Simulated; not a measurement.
# Ba2BiB: one candidate of a structure search, part 2 of 3

Aim: relax a trial structure of Ba2BiB and see where it ends.

DFT PBE, scalar-relativistic, plane waves, PAW. The steps go on from the part before.

### Step 3. Full relaxation

File input.yaml:

```yaml
crystal:
  lattice:
    - [4.87723578, 0.0, 0.0]
    - [0.0, 2.36189099, 6.12922419]
    - [0.0, -2.36189099, 6.12922419]
  atoms:
    - { symbol: Ba, position: [0.0, 0.8585881, 0.8585881] }
    - { symbol: Ba, position: [0.5, 0.142526, 0.142526] }
    - { symbol: B, position: [0.5, 0.43366233, 0.43366233] }
    - { symbol: Bi, position: [0.0, 0.56522357, 0.56522357] }
basis:
  ecutwfc: 420
kpoints:
  mp_grid: { grid: [10, 10, 10] }
hamiltonian:
  xc: pbe
scf:
  occupations: { method: gaussian, width: 0.1 }
output:
  forces: true
  stress: true
  eigenvalues: true
  write_density: true
  write_potential: true
  elf: true
  volumetric_format: npy
relax:
  adjacent_minimum: "off"
  f_tol: 0.01
  max_steps: 80
  cell: { stress_tol: 0.05 }
```

Command:

```
$ dft run input.yaml --threads 1 --pin off --max-ram 2560MiB --backend cpu --events-out ev --progress --plain --runs-dir out
```

The program printed:

```text
Warning: RAYON_NUM_THREADS=1 ignored (pool sized by the plan → 1); use --threads N
Engine: dft, x86_64-unknown-linux-gnu
Pseudopotentials: kind: paw
Pseudopotential: Ba, paw, valence charge 10, recommended cutoff 420 eV (normal), Ba.paw
Pseudopotential: B, paw, valence charge 3, recommended cutoff 420 eV (normal), B.paw
Pseudopotential: Bi, paw, valence charge 15, recommended cutoff 420 eV (normal), Bi.paw
Functional definition: PBE
  parameter kappa = 0.804
  parameter beta = 0.06672455060314922
  exchange = pbe_x(kappa = kappa, mu = beta*pi^2/3)
  correlation = pbe_c(beta = beta)
Crystal: 4 atoms, lattice volume = 141.211 Å³
Basis set: ecut = 420 eV, 2755 PW (Γ), exchange–correlation on 72×90×90 points (8 copies of the dense FFT grid, shifted against one another)
Bands: 23, of which v1, the nominal top of the filled ones, is band 19 counted from 1 (18 counted from 0)
Symmetry: 4 space group operations
Space group: Amm2 (ITA 38), of the structure as read, at distance tolerance 5.2e-5 Å
k-points: 186 of 1000 (time reversal used)
Non-local potential: Ba, projectors of the file, l = 0: 3, l = 1: 2, l = 2: 2, l = 3: 2
Non-local potential: B, projectors of the file, l = 0: 2, l = 1: 2, l = 2: 1
Non-local potential: Bi, projectors of the file, l = 0: 2, l = 1: 2, l = 2: 2, l = 3: 2
PAW form: soft (Blöchl's): semilocal exchange-correlation on the pseudo side does not see the compensation charge
PAW one-centre angular grid: Ba, 194 points (default); XC on 64 Gauss nodes
PAW one-centre angular grid: B, 110 points (default); XC on 64 Gauss nodes
PAW one-centre angular grid: Bi, 590 points (default); XC on 64 Gauss nodes
Initial density: superposition of atomic densities (neutral atoms: chi_scale 0, normalization atom), corrected by the library's trained network
Initial wavefunctions: pseudopotential atomic-orbital guess
Functional: x = pbe(κ = 0.804, μ = 0.2195149727645171), c = pbe(β = 0.06672455060314922)
SCF iter   1: F=—  HF=-24451.088143 eV  |F-HF|=—  |Δ(HF+E_count)|=         —  Δρ=3.13e-3  dr2=5.79e-2  ethr=1.77e-3  ⟨swp⟩=7.6  Hψ=23129  notcnv=0
preconditioner: auto → Kerker (q_TF=auto, 2.192 Å⁻¹)  [metal: Δε(μ)=0.017 eV  Ē_g=9.792 eV  σ=0.100 eV  W_gap=0.10  n_scr=26 (ndim 8)  ℏωp=15.3 eV  f_vac=0.000  D(μ)=2.16/eV (n_scr^D=12)]
SCF iter   2: F=—  HF=-24451.081321 eV  |F-HF|=—  |Δ(HF+E_count)|=   6.82e-3  Δρ=1.52e-3  dr2=1.12e-2  ethr=1.52e-4  ⟨swp⟩=1.4  Hψ=5860  notcnv=0
SCF iter   3: F=—  HF=-24451.080499 eV  |F-HF|=—  |Δ(HF+E_count)|=   8.22e-4  Δρ=7.10e-4  dr2=2.76e-3  ethr=2.94e-5  ⟨swp⟩=1.5  Hψ=4381  notcnv=0
SCF iter   4: F=—  HF=-24451.080291 eV  |F-HF|=—  |Δ(HF+E_count)|=   2.08e-4  Δρ=1.99e-4  dr2=1.85e-4  ethr=7.27e-6  ⟨swp⟩=2.1  Hψ=5288  notcnv=0
SCF iter   5: F=—  HF=-24451.080299 eV  |F-HF|=—  |Δ(HF+E_count)|=   7.79e-6  Δρ=7.90e-5  dr2=2.33e-5  ethr=4.88e-7  ⟨swp⟩=2.2  Hψ=6436  notcnv=0
SCF iter   6: F=—  HF=-24451.080292 eV  |F-HF|=—  |Δ(HF+E_count)|=   7.13e-6  Δρ=2.34e-5  dr2=1.75e-6  ethr=6.14e-8  ⟨swp⟩=2.5  Hψ=7501  notcnv=0
SCF iter   7: F=—  HF=-24451.080292 eV  |F-HF|=—  |Δ(HF+E_count)|=   3.21e-7  Δρ=7.33e-6  dr2=2.08e-7  ethr=4.61e-9  ⟨swp⟩=2.8  Hψ=7633  notcnv=0
SCF iter   8: F=-24451.080292 eV  HF=-24451.080292 eV  |F-HF|=4.20e-9  |Δ(HF+E_count)|=   3.77e-8  Δρ=2.67e-6  dr2=2.31e-8  ethr=2.63e-10  ⟨swp⟩=11.4  Hψ=35986  notcnv=0
SCF 1 converged in 8 iterations: F = -24451.080292 eV  dr2 = 2.31e-8
relax step   1: F+E_penalty+E_count = -24451.08029203 eV  Δ(F+E_penalty+E_count) = +0.000e0 eV  max|allowed force component| = 3.716e-1 eV/Å  Δτ_max = 0.0000 Å  P = -0.717 GPa  Ω = 141.211 Å³  (8 SCF iters, dr2 threshold 1.00e-7 eV, accepted)
Crystal: 4 atoms, lattice volume = 138.645 Å³
Basis set: ecut = 420 eV, 2711 PW (Γ), exchange–correlation on 72×90×90 points (8 copies of the dense FFT grid, shifted against one another)
Initial density: handed on by an earlier stage of this run
Initial wavefunctions: those handed on with the density
iter 1 solved again at ethr=4.79e-4 eV; its pass at ethr=3.10e-3 eV (dr2=1.82e-1 eV) is discarded
SCF iter   1: F=—  HF=-24451.326404 eV  |F-HF|=—  |Δ(HF+E_count)|=         —  Δρ=6.58e-3  dr2=1.83e-1  ethr=4.79e-4  ⟨swp⟩=1.0  Hψ=32155  notcnv=0
preconditioner: auto → Kerker (q_TF=auto, 2.199 Å⁻¹)  [metal: Δε(μ)=0.009 eV  Ē_g=9.931 eV  σ=0.100 eV  W_gap=0.05  n_scr=26 (ndim 8)  ℏωp=15.4 eV  f_vac=0.000  D(μ)=1.09/eV (n_scr^D=2)]
SCF iter   2: F=—  HF=-24451.294260 eV  |F-HF|=—  |Δ(HF+E_count)|=   3.21e-2  Δρ=2.88e-3  dr2=3.62e-2  ethr=4.79e-4  ⟨swp⟩=2.1  Hψ=8028  notcnv=0
SCF iter   3: F=—  HF=-24451.287118 eV  |F-HF|=—  |Δ(HF+E_count)|=   7.14e-3  Δρ=1.10e-3  dr2=6.73e-3  ethr=9.53e-5  ⟨swp⟩=2.3  Hψ=6131  notcnv=0
SCF iter   4: F=—  HF=-24451.285941 eV  |F-HF|=—  |Δ(HF+E_count)|=   1.18e-3  Δρ=3.18e-4  dr2=2.55e-4  ethr=1.77e-5  ⟨swp⟩=2.6  Hψ=6542  notcnv=0
SCF iter   5: F=—  HF=-24451.285948 eV  |F-HF|=—  |Δ(HF+E_count)|=   7.27e-6  Δρ=1.04e-4  dr2=5.09e-5  ethr=6.72e-7  ⟨swp⟩=2.0  Hψ=7471  notcnv=0
SCF iter   6: F=—  HF=-24451.285948 eV  |F-HF|=—  |Δ(HF+E_count)|=   2.21e-7  Δρ=3.19e-5  dr2=2.78e-6  ethr=1.34e-7  ⟨swp⟩=2.1  Hψ=7436  notcnv=0
SCF iter   7: F=-24451.285950 eV  HF=-24451.285950 eV  |F-HF|=8.92e-8  |Δ(HF+E_count)|=   1.67e-6  Δρ=1.09e-5  dr2=3.87e-7  ethr=1.05e-9  ⟨swp⟩=16.8  Hψ=54092  notcnv=0
SCF 2 converged in 7 iterations: F = -24451.285950 eV  dr2 = 3.87e-7
  Residual-converged pass: ⟨swp⟩=1.1  Hψ=5055  notcnv=0  max |occ|·‖R‖ = 7.1e-9 eV (tolerance 1.0e-8 eV)  dr2=3.87e-7  dr2_onsite=5.50e-9  max |Δocc| = 1.2e-10
relax step   2: F+E_penalty+E_count = -24451.28594985 eV  Δ(F+E_penalty+E_count) = -2.057e-1 eV  max|allowed force component| = 1.084e-1 eV/Å  Δτ_max = 0.0830 Å  P = -0.370 GPa  Ω = 138.645 Å³  energy of the carried Pulay correction = +3.011e-4 eV  (7 SCF iters, dr2 threshold 4.00e-7 eV, accepted)
Crystal: 4 atoms, lattice volume = 134.825 Å³
Basis set: ecut = 420 eV, 2639 PW (Γ), exchange–correlation on 72×90×90 points (8 copies of the dense FFT grid, shifted against one another)
iter 1 solved again at ethr=2.12e-4 eV; its pass at ethr=3.10e-3 eV (dr2=8.05e-2 eV) is discarded
SCF iter   1: F=—  HF=-24451.416104 eV  |F-HF|=—  |Δ(HF+E_count)|=         —  Δρ=4.34e-3  dr2=8.14e-2  ethr=2.12e-4  ⟨swp⟩=1.6  Hψ=34238  notcnv=0
preconditioner: auto → Kerker (q_TF=auto, 2.209 Å⁻¹)  [metal: Δε(μ)=0.005 eV  Ē_g=9.965 eV  σ=0.100 eV  W_gap=0.03  n_scr=26 (ndim 8)  ℏωp=15.7 eV  f_vac=0.000  D(μ)=1.45/eV (n_scr^D=6)]
SCF iter   2: F=—  HF=-24451.401414 eV  |F-HF|=—  |Δ(HF+E_count)|=   1.47e-2  Δρ=2.60e-3  dr2=3.54e-2  ethr=2.12e-4  ⟨swp⟩=1.5  Hψ=5523  notcnv=0
SCF iter   3: F=—  HF=-24451.394362 eV  |F-HF|=—  |Δ(HF+E_count)|=   7.05e-3  Δρ=6.69e-4  dr2=7.57e-4  ethr=9.32e-5  ⟨swp⟩=2.3  Hψ=7302  notcnv=0
SCF iter   4: F=—  HF=-24451.394298 eV  |F-HF|=—  |Δ(HF+E_count)|=   6.41e-5  Δρ=2.34e-4  dr2=2.55e-4  ethr=1.99e-6  ⟨swp⟩=2.5  Hψ=8314  notcnv=0
SCF iter   5: F=—  HF=-24451.394263 eV  |F-HF|=—  |Δ(HF+E_count)|=   3.48e-5  Δρ=7.43e-5  dr2=2.04e-5  ethr=6.72e-7  ⟨swp⟩=2.3  Hψ=6901  notcnv=0
SCF iter   6: F=—  HF=-24451.394265 eV  |F-HF|=—  |Δ(HF+E_count)|=   1.86e-6  Δρ=2.74e-5  dr2=2.20e-6  ethr=5.38e-8  ⟨swp⟩=2.1  Hψ=7654  notcnv=0
SCF iter   7: F=-24451.394266 eV  HF=-24451.394266 eV  |F-HF|=1.16e-8  |Δ(HF+E_count)|=   6.40e-7  Δρ=1.06e-5  dr2=3.77e-7  ethr=1.05e-9  ⟨swp⟩=17.4  Hψ=57315  notcnv=0
SCF 3 converged in 7 iterations: F = -24451.394266 eV  dr2 = 3.77e-7
  Residual-converged pass: ⟨swp⟩=1.0  Hψ=5025  notcnv=0  max |occ|·‖R‖ = 7.0e-9 eV (tolerance 1.0e-8 eV)  dr2=3.77e-7  dr2_onsite=1.16e-8  max |Δocc| = 2.1e-10
relax step   3: F+E_penalty+E_count = -24451.39426574 eV  Δ(F+E_penalty+E_count) = -1.083e-1 eV  max|allowed force component| = 1.762e-1 eV/Å  Δτ_max = 0.0333 Å  P = -0.140 GPa  Ω = 134.825 Å³  energy of the carried Pulay correction = +7.600e-4 eV  (7 SCF iters, dr2 threshold 4.00e-7 eV, accepted)
[... 15 lines left out ...]
relax step   4: F+E_penalty+E_count = -24451.45458755 eV  Δ(F+E_penalty+E_count) = -6.032e-2 eV  max|allowed force component| = 2.632e-1 eV/Å  Δτ_max = 0.1365 Å  P = +0.338 GPa  Ω = 130.242 Å³  energy of the carried Pulay correction = +1.327e-3 eV  (9 SCF iters, dr2 threshold 4.00e-7 eV, accepted)
[... 14 lines left out ...]
relax step   5: F+E_penalty+E_count = -24451.39822182 eV  Δ(F+E_penalty+E_count) = +5.637e-2 eV  max|allowed force component| = 6.826e-1 eV/Å  Δτ_max = 0.1656 Å  P = +0.773 GPa  Ω = 127.430 Å³  energy of the carried Pulay correction = +1.685e-3 eV  (8 SCF iters, dr2 threshold 4.00e-7 eV, rejected (line search))
[... 18 lines left out ...]
relax step   6: F+E_penalty+E_count = -24451.46832183 eV  Δ(F+E_penalty+E_count) = -1.373e-2 eV  max|allowed force component| = 7.663e-2 eV/Å  Δτ_max = 0.0574 Å  P = -0.151 GPa  Ω = 131.713 Å³  energy of the carried Pulay correction = +1.143e-3 eV  (12 SCF iters, accepted)
[... 9 lines left out ...]
relax step   7: F+E_penalty+E_count = -24451.46949754 eV  Δ(F+E_penalty+E_count) = -1.176e-3 eV  max|allowed force component| = 6.894e-3 eV/Å  Δτ_max = 0.0093 Å  P = +0.027 GPa  Ω = 130.795 Å³  energy of the carried Pulay correction = +1.258e-3 eV  (5 SCF iters, dr2 threshold 3.67e-7 eV, accepted)
[... 11 lines left out ...]
relax step   8: F+E_penalty+E_count = -24451.46950920 eV  Δ(F+E_penalty+E_count) = -1.166e-5 eV  max|allowed force component| = 1.952e-3 eV/Å  Δτ_max = 0.0024 Å  P = -0.011 GPa  Ω = 130.948 Å³  energy of the carried Pulay correction = +1.239e-3 eV  (6 SCF iters, dr2 threshold 6.37e-9 eV, accepted)
Basis set: ecut = 420 eV, 2545 PW (Γ), exchange–correlation on 60×90×90 points (8 copies of the dense FFT grid, shifted against one another)
Initial wavefunctions: pseudopotential atomic-orbital guess (no wavefunctions were taken with the density)
iter 1 solved again at ethr=8.78e-7 eV; its pass at ethr=3.10e-3 eV (dr2=3.34e-4 eV) is discarded
SCF iter   1: F=—  HF=-24451.468779 eV  |F-HF|=—  |Δ(HF+E_count)|=         —  Δρ=3.48e-4  dr2=5.91e-6  ethr=8.78e-7  ⟨swp⟩=3.1  Hψ=34380  notcnv=0
preconditioner: auto → Kerker (q_TF=auto, 2.220 Å⁻¹)  [metal: Δε(μ)=0.005 eV  Ē_g=10.000 eV  σ=0.100 eV  W_gap=0.03  n_scr=26 (ndim 8)  ℏωp=15.9 eV  f_vac=0.000  D(μ)=1.78/eV (n_scr^D=8)]
SCF iter   2: F=—  HF=-24451.469716 eV  |F-HF|=—  |Δ(HF+E_count)|=   9.36e-4  Δρ=1.77e-4  dr2=1.36e-6  ethr=1.56e-8  ⟨swp⟩=2.0  Hψ=7641  notcnv=0
SCF iter   3: F=—  HF=-24451.470036 eV  |F-HF|=—  |Δ(HF+E_count)|=   3.21e-4  Δρ=1.29e-5  dr2=3.07e-8  ethr=3.57e-9  ⟨swp⟩=2.9  Hψ=7651  notcnv=0
SCF iter   4: F=—  HF=-24451.470038 eV  |F-HF|=—  |Δ(HF+E_count)|=   1.44e-6  Δρ=1.41e-6  dr2=2.51e-9  ethr=8.08e-11  ⟨swp⟩=2.2  Hψ=5930  notcnv=0
SCF iter   5: F=—  HF=-24451.470038 eV  |F-HF|=—  |Δ(HF+E_count)|=   2.28e-9  Δρ=4.43e-7  dr2=6.30e-10  ethr=6.60e-12  ⟨swp⟩=2.0  Hψ=5217  notcnv=0
SCF iter   6: F=—  HF=-24451.470038 eV  |F-HF|=—  |Δ(HF+E_count)|=  5.82e-11  Δρ=1.78e-7  dr2=1.22e-10  ethr=1.66e-12  ⟨swp⟩=2.1  Hψ=5731  notcnv=0
SCF iter   7: F=-24451.470038 eV  HF=-24451.470038 eV  |F-HF|=3.64e-12  |Δ(HF+E_count)|=  1.09e-11  Δρ=3.17e-8  dr2=3.36e-12  ethr=1.00e-12  ⟨swp⟩=6.9  Hψ=24124  notcnv=0
SCF 9 converged in 7 iterations: F = -24451.470038 eV  dr2 = 3.36e-12
relax step   9: F+E_penalty+E_count = -24451.47003789 eV  Δ(F+E_penalty+E_count) = -5.287e-4 eV  max|allowed force component| = 1.892e-3 eV/Å  Δτ_max = 0.0000 Å  P = -0.002 GPa  Ω = 130.948 Å³  stress off target by 3.55e-2 GPa  SCF on the basis re-selected at this cell (its energy is not comparable with the rows above)  (7 SCF iters)
basis re-selected at this cell: Δ(F+E_penalty+E_count) = -5.287e-4 eV, ΔP = +0.009 GPa vs the last step (what re-selecting the basis moved, of the pressure what is left beyond the Pulay correction that the steps carried, after the strain that the cell walked since its last selection, with what the two solves' SCF thresholds leave and, on support functions, any second-order correction that the steps lacked; it is no measure of the basis error at this ecutwfc). The dense FFT grid was sized anew with the basis: this SCF ran on 30×45×45 points, the steps before it on 36×45×45, so part of this shift can come from that change (see relax.cell in the input reference). This SCF's stress stands 3.55e-2 GPa from its target on what of the cell is left free (relax.cell.stress_tol is 5.00e-2 GPa) and its largest allowed force component is 1.89e-3 eV/Å (relax.f_tol is 1.00e-2 eV/Å): within both
SCF converged after 7 iterations
Free energy (F): -24451.470038 eV
Harris-Foulkes:  -24451.470038 eV  (|F-HF|=3.64e-12)
Internal energy: -24451.461135 eV  (E = F + TS)
E sigma→0 (E₀):  -24451.465586 eV
Entropy (-TS):   -0.008903 eV (-2.226 meV/atom)
Fermi energy:    9.243690 eV
--- Per-component energies (eV) ---
  E_band       = -195.135966
  E_kinetic    = 681.570211
  E_local      = -2369.072262  (includes V_loc(G=0)·N_el)
  E_nonlocal   = 686.009507
  E_hartree    = 809.180397
  E_xc         = -516.950987
  E_vxc        = -450.686007  (∫ρ·V_xc dr)
  E_paw        = -21194.409850  (= ΣΔE_a)
  E_vpaw       = -361.317790  (= ΣTr[D̂ρ^β])
  E_aug_tail   = -0.000443  (compensation charges beyond the density's cutoff)
  E_ewald      = -2547.787706
  E_smearing   = -0.008903  (= −TS)
  E_closure    = -0.000000  (closes the sum)
  Σ components = -24451.470038   (vs F -24451.470038, Δ=0.00e0)
--- Forces (eV/Å), atoms counted from 1 ---
  atom   1  Ba    -0.00000000     0.00000000     0.00024807
  atom   2  Ba     0.00000000     0.00000000     0.00189182
  atom   3  B     -0.00000000     0.00000000    -0.00101812
  atom   4  Bi     0.00000000     0.00000000    -0.00112155
  max |Σ_I F_I| component: 2.16e-7 eV/Å
--- Stress (GPa, compression-positive) ---
       -0.012752       0.000000      -0.000000
        0.000000       0.035542       0.000000
       -0.000000       0.000000      -0.029684
  P = ⅓ Tr σ = -0.0023 GPa (-0.023 kbar)
--- Band table (eV; the first three rows and the last of 186) ---
  k-point 0: bands = ["-19.1396", "-18.9239", "-13.2714", "-13.2674", "-13.2414", "-13.2322", "-13.2261", "-4.7261", "-4.4739", "-4.2419", "-4.1497", "-4.0440", "-3.8518", "-1.9776", "3.9971", "7.1436", "7.5489", "7.9557", "8.8006", "10.3255", "10.4184", "10.7033", "11.5776"]
  k-point 1: bands = ["-19.1382", "-18.9248", "-13.2716", "-13.2674", "-13.2410", "-13.2324", "-13.2259", "-4.7131", "-4.5034", "-4.2367", "-4.1924", "-4.0376", "-3.8549", "-1.9116", "4.0358", "6.7771", "7.9209", "7.9295", "8.8567", "9.9987", "10.4153", "10.9949", "11.5102"]
  k-point 2: bands = ["-19.1344", "-18.9272", "-13.2719", "-13.2673", "-13.2399", "-13.2328", "-13.2252", "-4.6944", "-4.5782", "-4.2669", "-4.2230", "-4.0272", "-3.8630", "-1.7607", "4.1414", "6.4053", "7.8264", "8.2947", "8.8755", "9.7183", "10.4391", "11.2317", "11.2918"]
  k-point 185: bands = ["-19.0901", "-18.9048", "-13.2769", "-13.2472", "-13.2429", "-13.2395", "-13.2205", "-4.9944", "-4.6443", "-4.3514", "-4.1417", "-4.1231", "-4.0530", "-1.0188", "3.1665", "6.3691", "6.9982", "7.4695", "8.6011", "9.9329", "10.1426", "10.7007", "10.7100"]
--- Relaxed structure (8 steps of the walk, 7 accepted, 1 SCFs on fresh bases) ---
  F+E_penalty+E_count = -24451.47003789 eV   max|allowed force component| = 1.892e-3 eV/Å   (the final SCF, on the basis selected at the relaxed cell)
  cell:  # Å, volume = 130.9482 Å³
    - [4.1673586816524955, 0.0, 0.0]
    - [0.0, 2.5723441978448793, 6.107725759802394]
    - [0.0, -2.5723441978448793, 6.107725759802394]
  atoms:
    - { symbol: Ba, position: [0.0, 0.8633509525874357, 0.8633509525874357] }
    - { symbol: Ba, position: [0.5, 0.15720063618091626, 0.15720063618091626] }
    - { symbol: B, position: [0.5, 0.42621803369785, 0.42621803369785] }
    - { symbol: Bi, position: [0.0, 0.5532303775337982, 0.5532303775337982] }
```

Wall time 20 min (1 thread of Intel Xeon at 2.50GHz (Skylake/Cascade Lake), shared host); peak memory 0.83 GiB.

Step by step:

| step | energy from step 1 (eV/cell) | largest force component (eV/Å) | pressure (GPa) | volume (Å³) |
| --- | --- | --- | --- | --- |
| 1 | 0.0000 | 0.3716 | -0.72 | 141.21 |
| 2 | -0.2057 | 0.1084 | -0.37 | 138.65 |
| 3 | -0.3140 | 0.1762 | -0.14 | 134.82 |
| 4 | -0.3743 | 0.2632 | 0.34 | 130.24 |
| 5 | -0.3179 | 0.6826 | 0.77 | 127.43 |
| 6 | -0.3880 | 0.0766 | -0.15 | 131.71 |
| 7 | -0.3892 | 0.0069 | 0.03 | 130.80 |
| 8 | -0.3892 | 0.0020 | -0.01 | 130.95 |
| 9 | -0.3897 | 0.0019 | 0.00 | 130.95 |

Step 1 is the start. Step 9 repeats the geometry before it on a plane-wave basis chosen anew for that cell, so its energy need not be comparable with the rows above. Step 5 was tried and not accepted.

Lengths and angles in the start's conventional setting:

|  | before | after | change |
| --- | --- | --- | --- |
| a (Å) | 4.877 | 4.167 | -14.6 % |
| b (Å) | 4.724 | 5.145 | +8.9 % |
| c (Å) | 12.258 | 12.215 | -0.4 % |
| volume (Å³/atom) | 35.30 | 32.74 | -7.3 % |
| shortest distance (Å) | 2.924 | 2.598 | -11.1 % |
| space group (0.01 Å) | Amm2 | Amm2 | same |

Forces and stress were held to the start's 4 operations: a distortion of lower symmetry was not tested.

The maps below are laid out on this run's own conventional cell (a, b, c = 4.167, 5.145, 12.215 Å).

Density in a lattice plane of the grid's cell (edges 4.17 and 12.22 Å, at 0.000 of the third edge), which holds Ba and B and Bi.

Values in e/Å³, 12 rows by 6 columns:
```
1.37 0.87 0.11 0.05 0.11 0.87
0.81 1.24 0.15 0.04 0.15 1.24
0.20 0.11 0.04 0.03 0.04 0.11
0.24 0.15 0.06 0.04 0.06 0.15
6.12 1.92 0.18 0.07 0.18 1.92
3.26 0.89 0.30 0.28 0.30 0.89
0.10 0.14 0.44 0.34 0.44 0.14
0.03 0.05 0.13 0.23 0.13 0.05
0.03 0.05 0.23 0.50 0.23 0.05
0.05 0.19 1.33 0.29 1.33 0.19
0.06 0.08 0.47 1.03 0.47 0.08
0.07 0.05 0.04 0.04 0.04 0.05
```
Columns run along the first of these edges and rows up along the second, over one cell in 6 and 12 even steps from the bottom left corner. Atoms in the plane (fractional): Ba at (0.00, 0.86), Ba at (0.50, 0.16), B at (0.50, 0.43), Bi at (0.00, 0.55).

ELF in the same plane.

Values, 12 rows by 6 columns:
```
0.77 0.85 0.17 0.12 0.17 0.85
0.18 0.85 0.32 0.07 0.32 0.85
0.34 0.17 0.06 0.13 0.06 0.17
0.54 0.55 0.34 0.16 0.34 0.55
0.09 0.40 0.38 0.15 0.38 0.40
0.30 0.39 0.58 0.54 0.58 0.39
0.26 0.39 0.64 0.02 0.64 0.39
0.08 0.26 0.69 0.81 0.69 0.26
0.08 0.06 0.41 0.64 0.41 0.06
0.10 0.38 0.81 0.02 0.81 0.38
0.19 0.10 0.71 0.89 0.71 0.10
0.08 0.04 0.04 0.07 0.04 0.04
```
Columns run along the first of these edges and rows up along the second, over one cell in 6 and 12 even steps from the bottom left corner. Atoms in the plane (fractional): Ba at (0.00, 0.86), Ba at (0.50, 0.16), B at (0.50, 0.43), Bi at (0.00, 0.55).

Both are smooth fields of the valence electrons: close to the nuclei they are not physical.

The highest ELF values outside the cores: 0.90 beside B, off the lines to its neighbours, 0.9 Å from B; 0.73 in the shell around B, 0.8 Å from B; 0.64 beside Bi, off the lines to its neighbours, 1.6 Å from Bi.

(Continued in part 3 of 3.)
